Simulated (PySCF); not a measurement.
# C₄H₉FSi: runs on many settings, part 2 of 2

PySCF 2.14.0. Atoms count from 0. Earlier steps stand in the parts before.

## 4. Shielding tensors: HF/6-311+G(2d,p) in water

The job: settings as JSON, then the geometry in Å.

```
{"job": {"kind": "nmr", "xc": "HF", "basis": "6-311+G(2d,p)", "solvent": "water", "pop": false, "scf": {"aux": "def2-qzvpp-jkfit"}}, "charge": 0, "multiplicity": 1}
F      1.827800     0.123186    -1.437575
C      1.834064     0.448864    -0.097377
C      0.441103     0.352309     0.484085
C     -0.163648    -1.068122     0.477557
C     -1.586727    -0.746594    -0.022168
Si    -1.046114     1.010333    -0.545954
H      2.532293    -0.248133     0.382654
H      2.227256     1.469035    -0.031266
H      0.484597     0.758294     1.496183
H     -0.135186    -1.565030     1.447423
H      0.362490    -1.694452    -0.241683
H     -2.312581    -0.762100     0.788853
H     -1.944502    -1.426359    -0.791328
H     -0.775869     1.201247    -1.965916
H     -1.749392     2.155512     0.034599
```

Method: GIAO HF/6-311+G(2d,p) NMR shielding, non-relativistic, IEF-PCM water.

What it wrote:

```text
final grid: 116712 points
cycle   1  E = -545.0459932590  dE =  1.025e+00  |g| = 5.707e-01  |ddm| = 3.042e+00
cycle   2  E = -545.1234289597  dE = -7.744e-02  |g| = 2.985e-01  |ddm| = 8.146e-01
cycle   3  E = -545.1380308497  dE = -1.460e-02  |g| = 7.042e-02  |ddm| = 2.051e-01
cycle   4  E = -545.1395773823  dE = -1.547e-03  |g| = 1.369e-02  |ddm| = 1.324e-01
cycle   5  E = -545.1396352681  dE = -5.789e-05  |g| = 3.005e-03  |ddm| = 2.635e-02
cycle   6  E = -545.1396398149  dE = -4.547e-06  |g| = 8.022e-04  |ddm| = 9.316e-03
cycle   7  E = -545.1396401851  dE = -3.703e-07  |g| = 2.327e-04  |ddm| = 2.766e-03
cycle   8  E = -545.1396402180  dE = -3.288e-08  |g| = 6.074e-05  |ddm| = 8.281e-04
cycle   9  E = -545.1396402202  dE = -2.237e-09  |g| = 1.672e-05  |ddm| = 2.041e-04
cycle  10  E = -545.1396402204  dE = -1.505e-10  |g| = 5.984e-06  |ddm| = 4.454e-05
converged SCF energy = -545.1396402204

GIAO shielding tensors (ppm)
atom      isotropic    diamagn.    paramagn.     s11        s22        s33       span
  0 F      449.489     467.884     -18.395    415.262    446.018    487.188     71.926
  1 C      114.097     236.058    -121.961     80.859    103.557    157.876     77.017
  2 C      164.824     235.912     -71.088    152.557    164.354    177.561     25.005
  3 C      173.444     236.253     -62.809    154.745    175.793    189.792     35.047
  4 C      188.935     241.482     -52.548    172.723    186.602    207.479     34.756
  5 Si     415.218     875.377    -460.159    391.657    404.502    449.494     57.837
  6 H       27.862      29.206      -1.344     23.121     27.926     32.539      9.419
  7 H       27.912      28.822      -0.909     23.201     27.869     32.667      9.466
  8 H       30.345      29.106       1.240     26.752     29.227     35.056      8.304
  9 H       30.173      29.875       0.298     25.825     27.983     36.710     10.885
 10 H       30.314      30.279       0.035     26.685     29.894     34.363      7.677
 11 H       31.051      30.634       0.417     27.348     28.385     37.420     10.072
 12 H       31.305      30.186       1.118     27.033     28.330     38.551     11.518
 13 H       27.687      29.208      -1.520     24.744     26.522     31.797      7.053
 14 H       27.706      29.735      -2.030     24.916     25.065     33.137      8.221
```

It took 11 s on 1 thread of Intel Xeon Platinum 8488C, shared host; peak memory 0.88 GiB.

In short: σ C1 114.1, C2 164.8, C3 173.4, C4 188.9, H13 27.69, H14 27.71 ppm.

## 5. NMR shieldings: B97-D/pcseg-1

Settings changed since step 4:

```diff
@@ -1,2 +1,2 @@
-{"job": {"kind": "nmr", "xc": "HF", "basis": "6-311+G(2d,p)", "solvent": "water", "pop": false, "scf": {"aux": "def2-qzvpp-jkfit"}}, "charge": 0, "multiplicity": 1}
+{"job": {"kind": "nmr", "xc": "B97-D", "basis": "pcseg-1", "pop": true, "scf": {"aux": "def2-universal-jkfit"}}, "charge": 0, "multiplicity": 1}
 F      1.827800     0.123186    -1.437575
```

Method: GIAO B97-D/pcseg-1 NMR shielding, non-relativistic, gas phase.

What it wrote:

```text
final grid: 116712 points
cycle   1  E = -546.8008471674  dE =  4.087e-01  |g| = 6.207e-01  |ddm| = 3.800e+00
cycle   2  E = -546.6079095605  dE =  1.929e-01  |g| = 1.092e+00  |ddm| = 1.872e+00
cycle   3  E = -546.8926389872  dE = -2.847e-01  |g| = 7.249e-02  |ddm| = 1.303e+00
cycle   4  E = -546.8940874175  dE = -1.448e-03  |g| = 2.289e-02  |ddm| = 1.296e-01
cycle   5  E = -546.8942050193  dE = -1.176e-04  |g| = 9.259e-03  |ddm| = 3.533e-02
cycle   6  E = -546.8942263520  dE = -2.133e-05  |g| = 1.571e-03  |ddm| = 1.178e-02
cycle   7  E = -546.8942269481  dE = -5.962e-07  |g| = 5.553e-04  |ddm| = 2.334e-03
cycle   8  E = -546.8942270246  dE = -7.649e-08  |g| = 1.316e-04  |ddm| = 7.230e-04
cycle   9  E = -546.8942270284  dE = -3.742e-09  |g| = 5.410e-05  |ddm| = 2.391e-04
cycle  10  E = -546.8942270291  dE = -7.747e-10  |g| = 1.540e-05  |ddm| = 8.180e-05
converged SCF energy = -546.8942270291

GIAO shielding tensors (ppm)
atom      isotropic    diamagn.    paramagn.     s11        s22        s33       span
  0 F      409.680     475.915     -66.235    366.612    415.274    447.153     80.540
  1 C      103.012     238.888    -135.876     68.220     92.841    147.974     79.754
  2 C      153.586     251.182     -97.596    138.819    155.020    166.918     28.099
  3 C      160.996     249.132     -88.136    132.827    166.770    183.390     50.563
  4 C      182.773     249.683     -66.910    166.768    179.277    202.274     35.507
  5 Si     373.139     880.418    -507.279    341.842    353.083    424.493     82.651
  6 H       27.149      28.352      -1.203     22.302     27.351     31.794      9.492
  7 H       27.250      27.960      -0.710     22.498     27.433     31.820      9.322
  8 H       29.967      32.246      -2.279     27.111     29.107     33.684      6.573
  9 H       29.528      31.174      -1.646     25.272     27.748     35.563     10.291
 10 H       29.347      32.082      -2.735     26.154     29.217     32.670      6.516
 11 H       30.486      30.198       0.287     27.197     28.111     36.149      8.952
 12 H       30.683      30.044       0.639     26.758     27.869     37.423     10.665
 13 H       27.071      30.202      -3.130     24.296     26.013     30.905      6.609
 14 H       27.205      30.063      -2.859     24.535     24.735     32.344      7.809
```

Run time: 17 s. Hardware: 1 thread of Intel Xeon Platinum 8488C, shared host; peak memory 0.62 GiB.

In short: δ C1 88.5, C2 38.0, C3 30.6, C4 8.8, H13 4.91, H6 4.84 ppm.

## 6. Nuclear shieldings: mPW1PW91/cc-pVDZ

Settings changed since step 5:

```diff
@@ -1,2 +1,2 @@
-{"job": {"kind": "nmr", "xc": "B97-D", "basis": "pcseg-1", "pop": true, "scf": {"aux": "def2-universal-jkfit"}}, "charge": 0, "multiplicity": 1}
+{"job": {"kind": "nmr", "xc": "mPW1PW91", "basis": "cc-pVDZ", "pop": true, "scf": {"level_shift": 0.2}}, "charge": 0, "multiplicity": 1}
 F      1.827800     0.123186    -1.437575
```

Method: GIAO mPW1PW91/cc-pVDZ NMR shielding, non-relativistic, gas phase.

What it wrote:

```text
final grid: 116712 points
cycle   1  E = -547.0419589300  dE =  5.906e-01  |g| = 5.589e-01  |ddm| = 6.588e+00
cycle   2  E = -547.0574344961  dE = -1.548e-02  |g| = 5.542e-01  |ddm| = 1.540e+00
cycle   3  E = -547.1053841290  dE = -4.795e-02  |g| = 7.862e-02  |ddm| = 5.524e-01
cycle   4  E = -547.1067983501  dE = -1.414e-03  |g| = 2.235e-02  |ddm| = 1.513e-01
cycle   5  E = -547.1069109794  dE = -1.126e-04  |g| = 4.392e-03  |ddm| = 4.560e-02
cycle   6  E = -547.1069159442  dE = -4.965e-06  |g| = 1.603e-03  |ddm| = 1.389e-02
cycle   7  E = -547.1069165235  dE = -5.792e-07  |g| = 3.519e-04  |ddm| = 2.851e-03
cycle   8  E = -547.1069165637  dE = -4.023e-08  |g| = 8.693e-05  |ddm| = 9.626e-04
cycle   9  E = -547.1069165681  dE = -4.412e-09  |g| = 3.344e-05  |ddm| = 3.539e-04
cycle  10  E = -547.1069165688  dE = -6.848e-10  |g| = 9.380e-06  |ddm| = 1.259e-04
level shift removed, Fock matrix diagonalised once more
converged SCF energy = -547.1069165688

GIAO shielding tensors (ppm)
atom      isotropic    diamagn.    paramagn.     s11        s22        s33       span
  0 F      421.652     474.099     -52.447    379.318    424.905    460.734     81.416
  1 C      116.170     240.944    -124.773     83.739    106.194    158.578     74.839
  2 C      164.767     245.917     -81.150    150.909    165.871    177.520     26.611
  3 C      172.358     246.466     -74.108    148.204    177.677    191.192     42.988
  4 C      191.884     245.079     -53.195    176.670    188.722    210.259     33.589
  5 Si     450.290     883.954    -433.664    425.345    432.252    493.274     67.929
  6 H       27.251      28.788      -1.537     22.453     27.373     31.927      9.474
  7 H       27.361      28.391      -1.030     22.679     27.400     32.004      9.325
  8 H       29.817      31.689      -1.872     26.821     28.838     33.791      6.970
  9 H       29.533      30.699      -1.166     25.268     27.567     35.764     10.496
 10 H       29.372      32.000      -2.627     26.067     29.129     32.921      6.854
 11 H       30.389      29.594       0.795     27.000     27.877     36.289      9.289
 12 H       30.575      29.621       0.954     26.568     27.659     37.498     10.929
 13 H       26.953      30.753      -3.800     24.083     25.750     31.026      6.942
 14 H       27.071      30.444      -3.374     24.292     24.422     32.498      8.206
```

It took 16 s on 1 thread of Intel Xeon Platinum 8488C, shared host; peak memory 0.79 GiB.

In short: δ C1 82.3, C2 33.7, C3 26.1, C4 6.6, H13 4.84, H14 4.72 ppm.

## 7. Run by run: NMR shifts

Isotropic shieldings (ppm) of some atoms, chosen among heavy atoms and hydrogens apart, with basis size and wall time:

```tsv
run	C1	C2	C3	H13	H10	F0	Si5	functions	time
PBE0/pcSseg-1	99.5	154.4	161.1	26.80	29.23	419.0	385.8	154	16 s
HF/6-311+G(2d,p) in water	114.1	164.8	173.4	27.69	30.31	449.5	415.2	224	11 s
B97-D/pcseg-1	103.0	153.6	161.0	27.07	29.35	409.7	373.1	133	17 s
mPW1PW91/cc-pVDZ	116.2	164.8	172.4	26.95	29.37	421.7	450.3	133	16 s
```

## 8. What came out

The summary covers parts 1 to 2.

| quantity | value |
| --- | --- |
| 13C shifts against TMS (PBE0/pcSseg-1) | 87.4, 32.6, 25.8, 5.4 ppm |
| 1H shifts against TMS (PBE0/pcSseg-1) | 4.92, 4.78, 4.69, 4.58, 2.49, 2.40, 1.98, 1.43, 1.21 ppm |
| 19F shifts against CFCl3 (PBE0/pcSseg-1) | -248.1 ppm |
| 29Si shifts against TMS (PBE0/pcSseg-1) | -36.6 ppm |
| largest coupling of the table (KT3/3-21G) | 1J(F,C) F0–C1, -206.6 Hz |
| range of the shielding of Si5 | 373.1 to 450.3 ppm |

What this shows: Single values in the summary come from the first sound run of each kind (PBE0/pcSseg-1; KT3/3-21G), which need not be the best level. C1 (sp3 CH2 bonded to F) lies farthest downfield among carbon, at 87.4 ppm; pulled downfield by the heteroatom. At PBE0/pcSseg-1: The widest tensor belongs to F0: span 90 ppm, with a paramagnetic part of -56 ppm. The basis of KT3/3-21G has no polarisation functions, so its couplings are far from converged. Of the pairs tabulated at KT3/3-21G, F0–C1 couples most strongly (-206.6 Hz; Fermi contact -240.9 Hz). Couplings across rotatable bonds belong to this one conformer; where others are populated, the observed values are averages. In ppm, Si5 moves most: its shielding spreads over 77.2 ppm, from 373.1 (B97-D/pcseg-1) to 450.3 (mPW1PW91/cc-pVDZ). Couplings from bases without tight functions are rough.
